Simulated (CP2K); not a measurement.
# B3N3H6 (SMILES B1NBNBN1): AM1

What is the vertical singlet–triplet gap of B3N3H6 at AM1? 

Program for the calculation: CP2K 2026.2.

3 further runs of the same task are left out: 2 that didn't finish, 1 set aside as unsound or not needed.

### 1 The system as given

B3N3H6: 12 atoms, total charge 0, spin state singlet. As SMILES, `B1NBNBN1`. The coordinates come from a PBE0-D4/def2-TZVP relaxation. This is one conformer, not always the lowest.

Bond lengths: B1–N2 1.425 Å, N2–B3 1.425 Å, B3–N4 1.425 Å, N4–B5 1.425 Å, B1–N6 1.425 Å, B5–N6 1.425 Å, B1–H7 1.197 Å, N2–H8 1.006 Å, B3–H9 1.197 Å, N4–H10 1.006 Å, B5–H11 1.197 Å, N6–H12 1.006 Å. Some angles: B1–N2–B3 122.9°, N2–B1–N6 117.1°, N2–B3–N4 117.1°, B3–N4–B5 122.9°, N4–B5–N6 117.1°, B1–N6–B5 122.9°, B1–N2–H8 118.6°, B3–N2–H8 118.6°, N2–B1–H7 121.4°, N6–B1–H7 121.4°.

### 2 A single-point energy at AM1

The input, molecule.xyz:

```xyz
12

B     -0.725600    -1.223220     0.253660
N      0.524170    -0.956610     0.883320
B      1.265120     0.238610     0.655490
N      0.704960     1.188460    -0.246430
B     -0.539530     0.984630    -0.909140
N     -1.229160    -0.231820    -0.636840
H     -1.326890    -2.236960     0.463830
H      0.899850    -1.642240     1.516360
H      2.313570     0.436330     1.198680
H      1.210210     2.040210    -0.423070
H     -0.986620     1.800580    -1.662600
H     -2.110080    -0.397960    -1.093280
```

The input, qs.inp:

```
&FORCE_EVAL
  METHOD QUICKSTEP
  &DFT
    CHARGE 0
    MULTIPLICITY 1
    &QS
      METHOD AM1
      EPS_DEFAULT 1.0E-10
      &SE
        &COULOMB
          CUTOFF [angstrom] 50
          RC_RANGE [angstrom] 0
        &END COULOMB
        &EXCHANGE
          CUTOFF [angstrom] 50
          RC_RANGE [angstrom] 0
        &END EXCHANGE
      &END SE
    &END QS
    &POISSON
      PERIODIC NONE
      POISSON_SOLVER ANALYTIC
    &END POISSON
    ! SCF settings
    &SCF
      SCF_GUESS ATOMIC
      EPS_SCF 1.0E-06
      MAX_SCF 100
      ADDED_MOS 4
      &DIAGONALIZATION
        ALGORITHM STANDARD
      &END DIAGONALIZATION
      &MIXING
        METHOD DIRECT_P_MIXING
        ALPHA 0.4
      &END MIXING
    &END SCF
    ! extra output
    &PRINT
      &MOMENTS
        PERIODIC F
        REFERENCE COM
        MAX_MOMENT 1
      &END MOMENTS
      &MO ON
        ENERGIES T
        OCCUPATION_NUMBERS T
        NDIGITS 6
        &EACH
          QS_SCF 0
        &END EACH
        ADD_LAST NUMERIC
      &END MO
      &HIRSHFELD OFF
      &END HIRSHFELD
    &END PRINT
  &END DFT
  &SUBSYS
    &CELL
      ABC [angstrom] 20.4 20.3 19.2
      PERIODIC NONE
    &END CELL
    &TOPOLOGY
      COORD_FILE_NAME molecule.xyz
      COORD_FILE_FORMAT XYZ
      &CENTER_COORDINATES
      &END CENTER_COORDINATES
    &END TOPOLOGY
  &END SUBSYS
&END FORCE_EVAL
&GLOBAL
  PROJECT_NAME qs
  RUN_TYPE ENERGY
  PRINT_LEVEL MEDIUM
&END GLOBAL
```

Started as:

```
$ OMP_NUM_THREADS=1 cp2k.psmp -i qs.inp -o qs.out
```

What it wrote, cut to the lines that bear on the results:

```text
CP2K| version string:                                       CP2K version 2026.2
[...]
 GLOBAL| Method name                                                        CP2K
[...]
 GLOBAL| Run type                                                         ENERGY
[...]
                             - Atoms:                                         12
[...]
                             - Spherical basis functions:                     30
[...]
 Number of electrons:                                                         30
[...]
     1 P_Mix/Diag. 0.40E+00    0.0     0.71349764       -24.1146953093 -2.41E+01
[...]
    15 DIIS/Diag.  0.41E-07    0.0     0.00000015       -33.7577455217 -5.19E-12
  *** SCF run converged in    15 steps ***
  Core-core repulsion energy [eV]:                           2342.46107459657196
  Core Hamiltonian energy [eV]:                             -1448.00166482475879
  Two-electron integral energy [eV]:                        -3626.10876258759936
  Electronic energy [eV]:                                   -3261.05604611855870
  Total energy [eV]:                                         -918.59497152198639
  Atomic reference energy [eV]:                               912.66367989004914
  Heat of formation [kcal/mol]:                              -136.77884522019539
[...]
 SE_DIPOLE| Moment [Debye]          0.00000029      -0.00002676       0.00015497
 SE_DIPOLE| Derivative [a.u.]       0.00000000       0.00000000       0.00000000
 ENERGY| Total FORCE_EVAL ( QS ) energy [hartree]            -33.757745521665584
[...]
```

It took 0.37 s on 1 thread of Arm Neoverse V2, shared host.

### 3 The triplet, same level

molecule.xyz is that of step 2.

The input, calc.inp:

```
&FORCE_EVAL
    METHOD QUICKSTEP
    &DFT
        MULTIPLICITY 3
        LSD T
        &QS
            METHOD AM1
            EPS_DEFAULT 1.0E-10
            &SE
                &COULOMB
                    CUTOFF [angstrom] 50
                    RC_RANGE [angstrom] 0
                &END COULOMB
                &EXCHANGE
                    CUTOFF [angstrom] 50
                    RC_RANGE [angstrom] 0
                &END EXCHANGE
            &END SE
        &END QS
        &POISSON
            PERIODIC NONE
            POISSON_SOLVER ANALYTIC
        &END POISSON
        &SCF
            SCF_GUESS ATOMIC
            EPS_SCF 1.0E-06
            MAX_SCF 100
            ADDED_MOS 4
            &DIAGONALIZATION
                ALGORITHM STANDARD
            &END DIAGONALIZATION
            &MIXING
                METHOD DIRECT_P_MIXING
                ALPHA 0.4
            &END MIXING
        &END SCF
        &PRINT
            &MOMENTS
                PERIODIC F
                REFERENCE COM
                MAX_MOMENT 1
            &END MOMENTS
            &MO ON
                ENERGIES T
                OCCUPATION_NUMBERS T
                NDIGITS 6
                &EACH
                    QS_SCF 0
                &END EACH
                ADD_LAST NUMERIC
            &END MO
            &HIRSHFELD OFF
            &END HIRSHFELD
        &END PRINT
    &END DFT
    # structure
    &SUBSYS
        &CELL
            ABC 20.4 20.3 19.2
            PERIODIC NONE
        &END CELL
        &TOPOLOGY
            COORD_FILE_NAME molecule.xyz
            COORD_FILE_FORMAT XYZ
            &CENTER_COORDINATES
            &END CENTER_COORDINATES
        &END TOPOLOGY
    &END SUBSYS
&END FORCE_EVAL

&GLOBAL
    PROJECT calc
    RUN_TYPE ENERGY
    PRINT_LEVEL MEDIUM
&END GLOBAL
```

Started as:

```
$ OMP_NUM_THREADS=1 cp2k.psmp calc.inp > calc.out
```

What it wrote, cut to the lines that bear on the results:

```text
CP2K| version string:                                       CP2K version 2026.2
[...]
 GLOBAL| Method name                                                        CP2K
[...]
 GLOBAL| Run type                                                         ENERGY
[...]
                             - Atoms:                                         12
[...]
                             - Spherical basis functions:                     30
[...]
 Number of electrons:                                                         16
[...]
     1 P_Mix/Diag. 0.40E+00    0.0     0.36615111       -24.1146953093 -2.41E+01
[...]
    66 DIIS/Diag.  0.78E-06    0.0     0.00000097       -33.5040221166 -3.95E-11
  *** SCF run converged in    66 steps ***
  Core-core repulsion energy [eV]:                           2342.46107459657196
  Core Hamiltonian energy [eV]:                             -1442.27406356619463
  Two-electron integral energy [eV]:                        -3623.75563516664488
  Electronic energy [eV]:                                   -3254.15188114951707
  Total energy [eV]:                                         -911.69080655294499
  Atomic reference energy [eV]:                               912.66367989004914
  Heat of formation [kcal/mol]:                                22.43499390219005
[...]
 SE_DIPOLE| Moment [Debye]          0.05169775      -0.09441965       0.08738718
 SE_DIPOLE| Derivative [a.u.]       0.00000000       0.00000000       0.00000000
 ENERGY| Total FORCE_EVAL ( QS ) energy [hartree]            -33.504022116584956
[...]
```

It took 0.39 s on 1 thread of Arm Neoverse V2, shared host.

### 4 Results

At AM1:

| quantity | value |
| --- | --- |
| singlet: total energy | -33.75775 Eh |
| singlet: dipole moment | 0.00 D |
| singlet: HOMO energy | -10.31 eV |
| singlet: LUMO energy | 2.20 eV |
| singlet: HOMO–LUMO gap | 12.51 eV |
| singlet: heat of formation | -136.8 kcal/mol |
| triplet: total energy | -33.50402 Eh |
| triplet: dipole moment | 0.14 D |
| triplet: HOMO energy (highest over α and β) | -4.57 eV |
| triplet: LUMO energy (lowest over α and β) | -4.48 eV |
| triplet: heat of formation | 22.4 kcal/mol |
| vertical energy of the triplet above the singlet | 6.904 eV |

In words: At this shape the triplet lies 6.90 eV (159 kcal/mol) above the singlet.
